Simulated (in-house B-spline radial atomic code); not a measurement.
# Sg³²⁺: excited configurations in jj coupling

Aim: the energies of several excited configurations of Sg³²⁺ above a reference configuration, each from its own self-consistent run.

The numbers are computed with in-house B-spline radial atomic code version 1 (Dirac-Hartree-Fock, average of configuration, Fermi nucleus, basis-set limit), except any that are marked as measured or tabulated.

### 1 What is computed

* element: seaborgium (Z = 106)
* charge: +32
* electrons: 74
* configuration: 1s2 2s2 2p6 3s2 3p6 3d10 4s2 4p6 4d10 4f14 5s2 5p6 5d-4 5d+2
* Hamiltonian: Dirac-Coulomb
* nucleus: Fermi, rms radius 5.967 fm

In configurations, a minus sign after the shell means j = l − 1/2 and a plus sign j = l + 1/2; the count of electrons follows.

Input settings:

```ini
Z = 106
electrons = 74.0
configuration = 1s2 2s2 2p6 3s2 3p6 3d10 4s2 4p6 4d10 4f14 5s2 5p6 5d-4 5d+2
hamiltonian = dirac
method = hf
spin_polarised = False
nucleus = fermi
rms_radius = 5.966643181944908
mass_number = 269
atomic_mass = 269.128495
speed_of_light = 137.035999084
```

This reference run was done before. Its total energy is -40283.882116 hartree, and its levels are (the highest eight at most):

| orbital | occupation | energy (eV) | <r> (bohr) |
| --- | --- | --- | --- |
| 4d5/2 | 6 | -2200.88 | 0.2895 |
| 4f5/2 | 6 | -1745.29 | 0.2687 |
| 4f7/2 | 8 | -1717.25 | 0.2736 |
| 5s1/2 | 2 | -1492.78 | 0.4893 |
| 5p1/2 | 2 | -1393.42 | 0.4967 |
| 5p3/2 | 4 | -1216.27 | 0.5580 |
| 5d3/2 | 4 | -1065.16 | 0.5768 |
| 5d5/2 | 2 | -1035.99 | 0.5937 |

### 2 Configuration 1s2 2s2 2p6 3s2 3p6 3d10 4s2 4p6 4d10 4f14 5s2 5p-2 5p+3 5d-4 5d+2 5f-1

Settings: those of step 1 with these lines changed.

```diff
@@ -2,3 +2,3 @@
 electrons = 74.0
-configuration = 1s2 2s2 2p6 3s2 3p6 3d10 4s2 4p6 4d10 4f14 5s2 5p6 5d-4 5d+2
+configuration = 1s2 2s2 2p6 3s2 3p6 3d10 4s2 4p6 4d10 4f14 5s2 5p-2 5p+3 5d-4 5d+2 5f-1
 hamiltonian = dirac
```

The program writes no log. Results of the run, from its result record (rounded, main fields):

```text
{
  "status": "converged",
  "iterations": 9,
  "energy [hartree]": {"total": -40270.7442628, "kinetic": 54417.6269163, "nuclear": -105999.094652, "coulomb": 11875.7155492, "exact_exchange": -564.99207661},
  "breit [hartree]": {"gaunt": 71.18544, "retardation": -7.305832, "frequency_dependence": -1.979579},
  "qed [hartree]": {"self_energy": 65.06682, "uehling": -20.78839, "wichmann_kroll": 1.267731},
  "recoil [hartree]": 0.04265312,
  "total_with_corrections [hartree]": -40163.2554156,
  "orbitals [hartree, bohr; first row names the columns]": [
    ["name", "occ", "eps", "<r>"],
    ["1s1/2", 2.0, -6139.6916, 0.010877],
    ["2s1/2", 2.0, -1251.6289, 0.044688],
    ["2p1/2", 2.0, -1214.2333, 0.035287],
    ["2p3/2", 4.0, -920.99339, 0.047588],
    ["3s1/2", 2.0, -359.52892, 0.11743],
    ["3p1/2", 2.0, -342.18409, 0.10927],
    ["3p3/2", 4.0, -271.47609, 0.13106],
    ["3d3/2", 4.0, -245.01256, 0.11219],
    ["3d5/2", 6.0, -232.11612, 0.11832],
    ["4s1/2", 2.0, -125.73553, 0.25162],
    ["4p1/2", 2.0, -117.52368, 0.24769],
    ["4p3/2", 4.0, -97.328397, 0.28683],
    ["4d3/2", 4.0, -84.582828, 0.27823],
    ["4d5/2", 6.0, -80.994182, 0.2894],
    ["4f5/2", 6.0, -64.285571, 0.26866],
    ["4f7/2", 8.0, -63.220715, 0.27356],
    ["5s1/2", 2.0, -54.824525, 0.48867],
    ["5p1/2", 2.0, -51.293264, 0.49637],
    ["5p3/2", 3.0, -44.7578, 0.5573],
    ["5d3/2", 4.0, -39.273913, 0.57629],
    ["5d5/2", 2.0, -38.049953, 0.59348],
    ["5f5/2", 1.0, -31.55026, 0.62223]
  ],
  "sum_r [bohr^k]": {"-1": 1000.5, "1": 19.06037, "2": 7.943257},
  "energy_minus_base [hartree]": 13.1378533,
  "energy_minus_base_with_corrections [hartree]": 13.0884392
}
```

Wall time 0.8 s (1 thread, shared host).

energy_minus_base is the energy less that of the reference run.

### 3 1s2 2s2 2p6 3s2 3p6 3d10 4s2 4p6 4d10 4f14 5s2 5p6 5d-3 5d+3

Settings: those of step 2 with these lines changed.

```diff
@@ -2,3 +2,3 @@
 electrons = 74.0
-configuration = 1s2 2s2 2p6 3s2 3p6 3d10 4s2 4p6 4d10 4f14 5s2 5p-2 5p+3 5d-4 5d+2 5f-1
+configuration = 1s2 2s2 2p6 3s2 3p6 3d10 4s2 4p6 4d10 4f14 5s2 5p6 5d-3 5d+3
 hamiltonian = dirac
```

Main fields:

```text
{
  "status": "converged",
  "iterations": 9,
  "energy [hartree]": {"total": -40282.8409003, "kinetic": 54430.3228856, "nuclear": -106030.757099, "coulomb": 11883.8012738, "exact_exchange": -566.207960646},
  "breit [hartree]": {"gaunt": 71.22679, "retardation": -7.316464, "frequency_dependence": -1.989091},
  "qed [hartree]": {"self_energy": 65.08195, "uehling": -20.78795, "wichmann_kroll": 1.267724},
  "recoil [hartree]": 0.04268303,
  "total_with_corrections [hartree]": -40175.3152709,
  "orbitals [hartree, bohr; first row names the columns]": [
    ["name", "occ", "eps", "<r>"],
    ["1s1/2", 2.0, -6139.4137, 0.010877],
    ["2s1/2", 2.0, -1251.4521, 0.044689],
    ["2p1/2", 2.0, -1214.0056, 0.035288],
    ["2p3/2", 4.0, -920.84524, 0.047589],
    ["3s1/2", 2.0, -359.44291, 0.11743],
    ["3p1/2", 2.0, -342.06829, 0.10927],
    ["3p3/2", 4.0, -271.40648, 0.13105],
    ["3d3/2", 4.0, -244.87046, 0.1122],
    ["3d5/2", 6.0, -232.04572, 0.11832],
    ["4s1/2", 2.0, -125.66895, 0.25158],
    ["4p1/2", 2.0, -117.4127, 0.24773],
    ["4p3/2", 4.0, -97.277195, 0.28648],
    ["4d3/2", 4.0, -84.449382, 0.27865],
    ["4d5/2", 6.0, -80.939841, 0.28941],
    ["4f5/2", 6.0, -64.160305, 0.26868],
    ["4f7/2", 8.0, -63.152287, 0.27362],
    ["5s1/2", 2.0, -54.879314, 0.4892],
    ["5p1/2", 2.0, -51.107529, 0.4963],
    ["5p3/2", 4.0, -44.77978, 0.55793],
    ["5d3/2", 3.0, -39.146692, 0.57633],
    ["5d5/2", 3.0, -38.099255, 0.59346]
  ],
  "sum_r [bohr^k]": {"-1": 1000.798, "1": 19.01714, "2": 7.878743},
  "energy_minus_base [hartree]": 1.04121577,
  "energy_minus_base_with_corrections [hartree]": 1.02858384
}
```

Run time: 0.74 s. Hardware: 1 thread, shared host.

### 4 1s2 2s2 2p6 3s2 3p6 3d10 4s2 4p6 4d10 4f14 5s2 5p6 5d-2 5d+4

Settings: those of step 3 with these lines changed.

```diff
@@ -2,3 +2,3 @@
 electrons = 74.0
-configuration = 1s2 2s2 2p6 3s2 3p6 3d10 4s2 4p6 4d10 4f14 5s2 5p6 5d-3 5d+3
+configuration = 1s2 2s2 2p6 3s2 3p6 3d10 4s2 4p6 4d10 4f14 5s2 5p6 5d-2 5d+4
 hamiltonian = dirac
```

Main fields:

```text
{
  "status": "converged",
  "iterations": 9,
  "energy [hartree]": {"total": -40281.8246503, "kinetic": 54427.241642, "nuclear": -106023.970462, "coulomb": 11880.9521917, "exact_exchange": -566.048021745},
  "breit [hartree]": {"gaunt": 71.21345, "retardation": -7.316516, "frequency_dependence": -1.989922},
  "qed [hartree]": {"self_energy": 65.08437, "uehling": -20.78808, "wichmann_kroll": 1.267732},
  "recoil [hartree]": 0.04268138,
  "total_with_corrections [hartree]": -40174.3109353,
  "orbitals [hartree, bohr; first row names the columns]": [
    ["name", "occ", "eps", "<r>"],
    ["1s1/2", 2.0, -6139.4791, 0.010877],
    ["2s1/2", 2.0, -1251.5077, 0.044689],
    ["2p1/2", 2.0, -1214.0458, 0.035288],
    ["2p3/2", 4.0, -920.91293, 0.047589],
    ["3s1/2", 2.0, -359.48479, 0.11743],
    ["3p1/2", 2.0, -342.10453, 0.10927],
    ["3p3/2", 4.0, -271.45104, 0.13105],
    ["3d3/2", 4.0, -244.88926, 0.11221],
    ["3d5/2", 6.0, -232.10149, 0.11831],
    ["4s1/2", 2.0, -125.70618, 0.25157],
    ["4p1/2", 2.0, -117.42758, 0.24776],
    ["4p3/2", 4.0, -97.319079, 0.28646],
    ["4d3/2", 4.0, -84.446909, 0.27868],
    ["4d5/2", 6.0, -80.99869, 0.28935],
    ["4f5/2", 6.0, -64.182218, 0.26862],
    ["4f7/2", 8.0, -63.196367, 0.27362],
    ["5s1/2", 2.0, -54.899783, 0.48914],
    ["5p1/2", 2.0, -51.00745, 0.49589],
    ["5p3/2", 4.0, -44.86216, 0.55781],
    ["5d3/2", 2.0, -39.148891, 0.5762],
    ["5d5/2", 4.0, -38.126511, 0.59326]
  ],
  "sum_r [bohr^k]": {"-1": 1000.734, "1": 19.03112, "2": 7.897398},
  "energy_minus_base [hartree]": 2.05746572,
  "energy_minus_base_with_corrections [hartree]": 2.03291946
}
```

It took 0.8 s on 1 thread, shared host.

Radial density 4πr²n(r) and radial functions P(r) = rR(r):

| r (bohr) | 4πr²n | 5p3/2 | 5d5/2 |
| --- | --- | --- | --- |
| 0.00112 | 58.53 | 0.0074 | 0.0001 |
| 0.00167 | 87.25 | 0.0150 | 0.0002 |
| 0.00248 | 122.0 | 0.0298 | 0.0005 |
| 0.00368 | 156.8 | 0.0576 | 0.0015 |
| 0.00546 | 179.4 | 0.1080 | 0.0043 |
| 0.00812 | 177.8 | 0.1931 | 0.0124 |
| 0.0121 | 159.0 | 0.3193 | 0.0344 |
| 0.0179 | 160.7 | 0.4603 | 0.0877 |
| 0.0266 | 199.3 | 0.5285 | 0.2046 |
| 0.0396 | 206.0 | 0.3461 | 0.4112 |
| 0.0588 | 173.8 | -0.1864 | 0.6433 |
| 0.0874 | 207.9 | -0.6991 | 0.6296 |
| 0.130 | 171.8 | -0.3226 | 0.0151 |
| 0.193 | 146.6 | 0.8063 | -0.8472 |
| 0.287 | 135.2 | 0.6300 | -0.5989 |
| 0.426 | 56.88 | -1.1347 | 0.9372 |
| 0.633 | 31.34 | -1.5150 | 1.5280 |
| 0.940 | 3.286 | -0.4642 | 0.6158 |
| 1.40 | 0.02151 | -0.0289 | 0.0574 |
| 2.08 | 2.919e-06 | -0.0002 | 0.0007 |

On the record's full grid the radial density has clear maxima near r = 0.0067, 0.033, 0.087, 0.23 bohr.

X-ray form factor of the spherical density:

| sinθ/λ (1/Å) | f (electrons) |
| --- | --- |
| 0 | 74.000 |
| 0.1 | 73.422 |
| 0.2 | 71.741 |
| 0.3 | 69.100 |
| 0.4 | 65.715 |
| 0.6 | 57.720 |
| 0.8 | 49.605 |
| 1 | 42.516 |
| 1.4 | 32.164 |
| 1.8 | 25.160 |
| 2.5 | 17.365 |
| 4 | 11.208 |
| 6 | 6.607 |

### 5 Energies above the reference

| net move | configuration | energy above the reference (eV) | with Breit, QED, recoil (eV) | largest <r> (bohr) |
| --- | --- | --- | --- | --- |
| 5d3/2 → 5d5/2 | 1s2 2s2 2p6 3s2 3p6 3d10 4s2 4p6 4d10 4f14 5s2 5p6 5d-3 5d+3 | 28.333 | 27.989 | 0.593 |
| 2×5d3/2 → 2×5d5/2 | 1s2 2s2 2p6 3s2 3p6 3d10 4s2 4p6 4d10 4f14 5s2 5p6 5d-2 5d+4 | 55.986 | 55.319 | 0.593 |
| 5p3/2 → 5f5/2 | 1s2 2s2 2p6 3s2 3p6 3d10 4s2 4p6 4d10 4f14 5s2 5p-2 5p+3 5d-4 5d+2 5f-1 | 357.50 | 356.15 | 0.622 |

What this shows: At the bottom stands 5d3/2 → 5d5/2 (28.333 eV), at the top 5p3/2 → 5f5/2 (357.50 eV). These are averages over configurations, without correlation, not spectroscopic levels.
